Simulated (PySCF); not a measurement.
# C4CoN4: ligand-field states, part 2 of 2

PySCF 2.14.0. Atoms count from 0. The steps go on from the part before.

## 5. Ligand-field states: state-averaged CASSCF (bond length × 1.04)

The job: settings as JSON, then the geometry in Å.

```
{"job": {"kind": "lf", "basis": {"metal": "x2c-TZVPall", "ligand": "x2c-SVPall"}, "nevpt": true, "reuse": true}, "charge": 0, "metal": "Co", "open_shell": "d5"}
Co     0.000000     0.000000     0.000000
C      1.086804     1.086804     1.086804
N      1.759417     1.759417     1.759418
C     -1.086804    -1.086804     1.086804
N     -1.759417    -1.759417     1.759418
C     -1.086804     1.086804    -1.086804
N     -1.759417     1.759417    -1.759418
C      1.086804    -1.086804    -1.086804
N      1.759417    -1.759417    -1.759418
```

With the program's defaults for keys left out, this is: state-averaged CASSCF of the metal d shell, SC-NEVPT2 on the averaged canonical orbitals, state-interaction spin-orbit coupling.

The log of the run:

```text
basis functions 160, electrons 79, active (5e, 5o)
start from the orbitals of the previous structure
stage 1: DIIS on the effective Fock matrix, level shift 0.30
cycle   1  E = -1750.2176720760  dE = -1.750e+03  max|g| = 1.058e+01
cycle   2  E = -1759.3338150604  dE = -9.116e+00  max|g| = 7.477e-01
cycle   3  E = -1759.6865804463  dE = -3.528e-01  max|g| = 4.869e-01
cycle   4  E = -1760.1729966090  dE = -4.864e-01  max|g| = 6.458e-01
cycle   5  E = -1759.7050408887  dE =  4.680e-01  max|g| = 9.194e-01
cycle   6  E = -1758.9535843856  dE =  7.515e-01  max|g| = 1.146e+00
cycle   7  E = -1758.2129322513  dE =  7.407e-01  max|g| = 1.388e+00
cycle   8  E = -1757.7205771639  dE =  4.924e-01  max|g| = 1.477e+00
cycle   9  E = -1757.6107515491  dE =  1.098e-01  max|g| = 1.496e+00
cycle  10  E = -1757.5555144488  dE =  5.524e-02  max|g| = 1.502e+00
cycle  11  E = -1757.5632983622  dE = -7.784e-03  max|g| = 1.473e+00
cycle  12  E = -1757.4693928208  dE =  9.391e-02  max|g| = 1.488e+00
cycle  13  E = -1757.3282568858  dE =  1.411e-01  max|g| = 1.531e+00
cycle  14  E = -1757.1580025664  dE =  1.703e-01  max|g| = 1.549e+00
cycle  15  E = -1758.8930701863  dE = -1.735e+00  max|g| = 1.205e+00
stage 2: quasi-Newton rotations from the point of smallest gradient
cycle  17  E = -1760.0930470221  dE = -4.065e-01  max|g| = 2.987e-01
cycle  18  E = -1760.3037613748  dE = -2.107e-01  max|g| = 1.832e-01
cycle  20  E = -1760.4036670493  dE = -9.991e-02  max|g| = 2.316e-01
cycle  21  E = -1760.4218502876  dE = -1.818e-02  max|g| = 2.197e-01
cycle  24  E = -1760.4678711852  dE = -4.602e-02  max|g| = 8.720e-02
cycle  25  E = -1760.4760807989  dE = -8.210e-03  max|g| = 4.789e-02
cycle  26  E = -1760.4776031777  dE = -1.522e-03  max|g| = 1.571e-02
cycle  27  E = -1760.4780248423  dE = -4.217e-04  max|g| = 2.056e-03
cycle  28  E = -1760.4780377737  dE = -1.293e-05  max|g| = 9.018e-04
cycle  29  E = -1760.4780421234  dE = -4.350e-06  max|g| = 5.293e-04
cycle  30  E = -1760.4780430759  dE = -9.524e-07  max|g| = 2.026e-04
cycle  31  E = -1760.4780432983  dE = -2.224e-07  max|g| = 8.870e-05
cycle  32  E = -1760.4780433270  dE = -2.876e-08  max|g| = 2.072e-05
cycle  33  E = -1760.4780433293  dE = -2.241e-09  max|g| = 5.433e-06
converged average energy = -1760.4780433293

 mult deg   label        CASSCF/cm-1   NEVPT2/cm-1
   2   3   2T2                 0.0           0.0
   4   3   4T1             -9230.5       21763.6
   6   1   6A1            -26830.2       27700.0
   2   1   2A2             -1713.4       28547.6
   2   3   2T1              1871.8       32533.6
   2   2   2E               1857.3       32539.7
   4   3   4T2             -6452.6       34443.3
   2   3   2T2              3553.8       35794.8
   4   3   4T2             -1932.4       36424.5
   2   3   2T1              9286.3       40195.4
   2   1   2A1             11489.9       46161.8
   4   2   4E               -994.2       46654.7
   4   1   4A1             -2964.5       48252.8
   2   3   2T2              8507.8       49662.3
   2   3   2T2             15861.1       49860.3
   2   2   2E               9861.8       50102.1
   4   3   4T1              7404.1       50916.8
   2   3   2T2             13959.0       53260.7
   2   1   2A1              7688.0       53353.3
   4   2   4E               6290.7       54666.8
   2   2   2E              18666.0       57368.8
   2   3   2T1             23645.3       61894.6
   2   3   2T1             17353.7       62051.2
   2   3   2T1             18069.3       62854.9
   2   2   2E              25509.2       63960.4
   2   1   2A2             21507.0       65315.2
   2   1   2A1             26044.0       66545.3
   4   1   4A2             21613.2       67901.2
   2   3   2T2             26903.8       69526.6
   4   3   4T1             21757.0       71267.9
   2   2   2E              34593.4       73051.8
   4   3   4T2             27672.9       73995.9
   2   1   2A2             29339.3       75664.1
   2   3   2T2             38792.3       78145.9
   2   2   2E              42395.0       78791.7
   2   3   2T1             31712.9       79756.1
   2   3   2T1             41827.0       79993.9
   2   1   2A1             45191.8       80706.6
   2   3   2T2             49225.0       82210.3
   2   3   2T2             43754.7       83575.0
   2   2   2E              63494.1       85025.7
   2   3   2T1             54638.7       85213.0
   2   3   2T2             70886.5       86318.0

spin-orbit levels / cm-1
      0.00  x4  2T2 1.00
    531.45  x2  2T2 1.00
  21892.82  x4  4T1 0.99
  21907.09  x2  4T1 0.99
  21948.75  x2  4T1 1.00
  21949.21  x4  4T1 1.00
  27958.20  x4  6A1 0.99
  27958.35  x2  6A1 0.99
  28690.50  x2  2A2 0.99
  32541.47  x2  2T1 1.00
  32638.36  x4  2E 0.74 2T1 0.24
  32832.40  x4  2T1 0.76 2E 0.23
  34437.56  x2  4T2 0.99
  34490.41  x4  4T2 0.98
  34721.96  x4  4T2 0.98
  34941.03  x2  4T2 0.97
  35845.61  x2  2T2 0.98
  36086.22  x4  2T2 0.97
  36197.55  x2  4T2 1.00
  36438.29  x4  4T2 1.00
```

It took 27 s on 1 thread of Intel Xeon Platinum 8259CL at 2.50GHz, shared host; peak memory 0.39 GiB.

Warnings kept with the result: strongly covalent, metal-shell active space is small for this complex.

In short:

| quantity | value |
| --- | --- |
| spin-orbit constant ζ | 417 cm⁻¹ |

Powder susceptibility:

| T (K) | χT (cm³ K/mol) | μ(eff) |
| --- | --- | --- |
| 2 | 0.017 | 0.37 |
| 20 | 0.033 | 0.51 |
| 100 | 0.104 | 0.91 |
| 300 | 0.263 | 1.45 |

## 6. Ligand-field states: state-averaged CASSCF (bond length × 1.08)

The job: settings as JSON, then the geometry in Å.

```
{"job": {"kind": "lf", "basis": {"metal": "x2c-TZVPall", "ligand": "x2c-SVPall"}, "nevpt": true, "reuse": true}, "charge": 0, "metal": "Co", "open_shell": "d5"}
Co     0.000000     0.000000     0.000000
C      1.128604     1.128604     1.128605
N      1.801217     1.801217     1.801218
C     -1.128604    -1.128604     1.128605
N     -1.801217    -1.801217     1.801218
C     -1.128604     1.128604    -1.128605
N     -1.801217     1.801217    -1.801218
C      1.128604    -1.128604    -1.128605
N      1.801217    -1.801217    -1.801218
```

Level: state-averaged CASSCF of the metal d shell, SC-NEVPT2 on the averaged canonical orbitals, state-interaction spin-orbit coupling.

The log of the run:

```text
basis functions 160, electrons 79, active (5e, 5o)
start from the orbitals of the previous structure
stage 1: DIIS on the effective Fock matrix, level shift 0.30
cycle   1  E = -1758.2104160632  dE = -1.758e+03  max|g| = 5.284e+00
cycle   2  E = -1760.3544109162  dE = -2.144e+00  max|g| = 4.107e-01
cycle   3  E = -1760.3379168303  dE =  1.649e-02  max|g| = 5.122e-01
cycle   4  E = -1760.4281675492  dE = -9.025e-02  max|g| = 9.453e-02
cycle   5  E = -1759.6904891020  dE =  7.377e-01  max|g| = 6.531e-01
cycle   6  E = -1759.0151495672  dE =  6.753e-01  max|g| = 9.661e-01
cycle   7  E = -1758.2299742943  dE =  7.852e-01  max|g| = 1.315e+00
cycle   8  E = -1758.7057542843  dE = -4.758e-01  max|g| = 1.233e+00
cycle   9  E = -1757.5389200203  dE =  1.167e+00  max|g| = 1.768e+00
cycle  10  E = -1755.1945752675  dE =  2.344e+00  max|g| = 2.259e+00
cycle  11  E = -1755.1236685378  dE =  7.091e-02  max|g| = 2.291e+00
cycle  12  E = -1755.1884925893  dE = -6.482e-02  max|g| = 2.263e+00
cycle  13  E = -1755.2039856795  dE = -1.549e-02  max|g| = 2.250e+00
cycle  14  E = -1755.2105839755  dE = -6.598e-03  max|g| = 2.245e+00
cycle  15  E = -1756.7515584241  dE = -1.541e+00  max|g| = 1.718e+00
stage 2: quasi-Newton rotations from the point of smallest gradient
cycle  17  E = -1760.4284916557  dE = -3.241e-04  max|g| = 2.158e-01
cycle  18  E = -1760.4734350289  dE = -4.494e-02  max|g| = 7.161e-02
cycle  19  E = -1760.4800742992  dE = -6.639e-03  max|g| = 1.128e-02
cycle  20  E = -1760.4803796097  dE = -3.053e-04  max|g| = 1.168e-02
cycle  21  E = -1760.4805592685  dE = -1.797e-04  max|g| = 4.184e-03
cycle  22  E = -1760.4805735096  dE = -1.424e-05  max|g| = 6.539e-04
cycle  23  E = -1760.4805748866  dE = -1.377e-06  max|g| = 2.664e-04
cycle  24  E = -1760.4805750542  dE = -1.676e-07  max|g| = 1.166e-04
cycle  25  E = -1760.4805750732  dE = -1.903e-08  max|g| = 2.386e-05
cycle  26  E = -1760.4805750755  dE = -2.335e-09  max|g| = 5.805e-06
converged average energy = -1760.4805750755

 mult deg   label        CASSCF/cm-1   NEVPT2/cm-1
   2   3   2T2                 0.0           0.0
   4   3   4T1            -11890.3       18259.4
   6   1   6A1            -31937.5       23850.7
   2   1   2A2             -4201.8       25221.1
   4   3   4T2             -5193.4       29204.0
   2   3   2T1              -576.9       29403.3
   2   2   2E               -725.0       30078.9
   4   3   4T2            -10393.1       34855.2
   2   3   2T2               466.2       34953.2
   2   3   2T1              6353.4       38115.2
   2   3   2T2             13160.4       40243.0
   2   1   2A1              8729.8       41318.1
   2   3   2T2              4938.3       41859.5
   4   2   4E              -5601.3       43137.3
   4   1   4A1             -7749.6       44637.8
   2   2   2E               5830.1       46779.4
   4   3   4T1              2839.9       47483.9
   4   2   4E               1863.1       51546.0
   2   1   2A1              3520.0       52564.6
   2   3   2T2             10145.9       54709.1
   2   2   2E              15082.2       55236.8
   2   3   2T1             19748.8       57735.9
   2   3   2T1             13208.9       58850.3
   2   3   2T1             14020.9       59822.2
   2   2   2E              21467.4       61141.4
   2   1   2A2             17183.3       62425.1
   2   1   2A1             22107.4       63101.5
   4   1   4A2             17830.6       65428.6
   2   3   2T2             22578.1       66389.9
   4   3   4T1             16435.5       66910.4
   2   2   2E              30375.9       67389.9
   4   3   4T2             22579.7       69519.5
   2   1   2A2             24317.1       70951.9
   2   3   2T2             34275.2       73901.8
   2   1   2A1             40517.7       75124.4
   2   3   2T1             26539.9       75440.1
   2   3   2T2             66600.2       75795.3
   2   2   2E              38905.0       75898.6
   2   3   2T1             37911.9       76649.5
   2   3   2T2             45537.8       77538.1
   2   3   2T2             38800.2       78311.0
   2   2   2E              59316.7       78594.5
   2   3   2T1             50692.8       81165.0

spin-orbit levels / cm-1
      0.00  x4  2T2 1.00
    664.87  x2  2T2 1.00
  18418.51  x4  4T1 0.99
  18435.70  x2  4T1 0.99
  18489.69  x4  4T1 1.00
  18494.34  x2  4T1 1.00
  24158.12  x4  6A1 0.99
  24158.34  x2  6A1 0.99
  25418.07  x2  2A2 0.99
  29048.77  x2  4T2 1.00
  29268.09  x4  4T2 0.99
  29429.04  x2  2T1 0.94 4T2 0.06
  29613.88  x4  4T2 0.63 2T1 0.32 2E 0.04
  29700.72  x2  4T2 0.94 2T1 0.06
  29738.44  x4  2T1 0.66 4T2 0.34
  30332.85  x4  2E 0.95 4T2 0.04
  34863.39  x2  2T2 0.98
  34876.33  x2  4T2 0.98
  34933.58  x4  4T2 0.99
  35124.87  x4  4T2 0.80 2T2 0.20
```

Wall time 24 s (1 thread of Intel Xeon Platinum 8259CL at 2.50GHz, shared host); peak memory 0.39 GiB.

Warnings kept with the result: strongly covalent, metal-shell active space is small for this complex.

From this job:

| quantity | value |
| --- | --- |
| spin-orbit constant ζ | 426 cm⁻¹ |

Powder susceptibility:

| T (K) | χT (cm³ K/mol) | μ(eff) |
| --- | --- | --- |
| 2 | 0.034 | 0.52 |
| 20 | 0.046 | 0.61 |
| 100 | 0.100 | 0.90 |
| 300 | 0.228 | 1.35 |

## 7. The runs side by side

From the NEVPT2 states (cm⁻¹; the spread is that of the fitted one-electron ligand-field levels):

| step | setting | ground state | next state | orbital spread | Racah B | ζ | μ(eff), 300 K |
| --- | --- | --- | --- | --- | --- | --- | --- |
| 2 | as given | 2T2 | 4T1 at 23066 | 19312 | 701 | 402 | 1.47 |
| 4 | bond length × 0.96 | 2T2 | 4T1 at 24891 | 20738 | 674 | 379 | 1.53 |
| 5 | bond length × 1.04 | 2T2 | 4T1 at 21764 | 17696 | 697 | 417 | 1.45 |
| 6 | bond length × 1.08 | 2T2 | 4T1 at 18259 | 15954 | 656 | 426 | 1.35 |

## 8. Outcome

The summary covers parts 1 to 2.

| quantity | value |
| --- | --- |
| spin-orbit constant ζ (step 2, state-averaged CASSCF) | 402 cm⁻¹ |
| ground multiplicity, μ(eff) at 300 K (step 2, 4 donors at 1.81 Å) | 2, 1.47 μB |
| ground multiplicity, μ(eff) at 300 K (step 4, 4 donors at 1.74 Å) | 2, 1.53 μB |
| ground multiplicity, μ(eff) at 300 K (step 5, 4 donors at 1.88 Å) | 2, 1.45 μB |
| ground multiplicity, μ(eff) at 300 K (step 6, 4 donors at 1.95 Å) | 2, 1.35 μB |

What this shows: In step 2 the ground spin is not settled: NEVPT2 puts multiplicity 2 lowest, 23066 cm⁻¹ below multiplicity 4, and CASSCF favours 6. In step 2, χT goes from 0.04 at 2 K to 0.27 cm³ K/mol at 300 K, as higher levels fill or mix in. Step 3 is set aside: its active space failed the test for the metal's shell. In step 4 ζ is 58 % of the free ion's 652 cm⁻¹: an effective value, diluted by mixing with the ligands. In step 4 the ground spin is not settled: NEVPT2 puts multiplicity 2 lowest, 24891 cm⁻¹ below multiplicity 4, and CASSCF favours 6. In step 5 the ground spin is not settled: NEVPT2 puts multiplicity 2 lowest, 21764 cm⁻¹ below multiplicity 4, and CASSCF favours 6. In step 6 the ground spin is not settled: NEVPT2 puts multiplicity 2 lowest, 18259 cm⁻¹ below multiplicity 4, and CASSCF favours 6. The spread of the ligand-field levels runs from 15954 cm⁻¹ (bond length × 1.08) to 20738 cm⁻¹ (bond length × 0.96); μ(eff) at 300 K: 1.35 to 1.53 μB. The bonding is strongly covalent, and an active space of the metal's shell alone is small for it, so these values are rough.
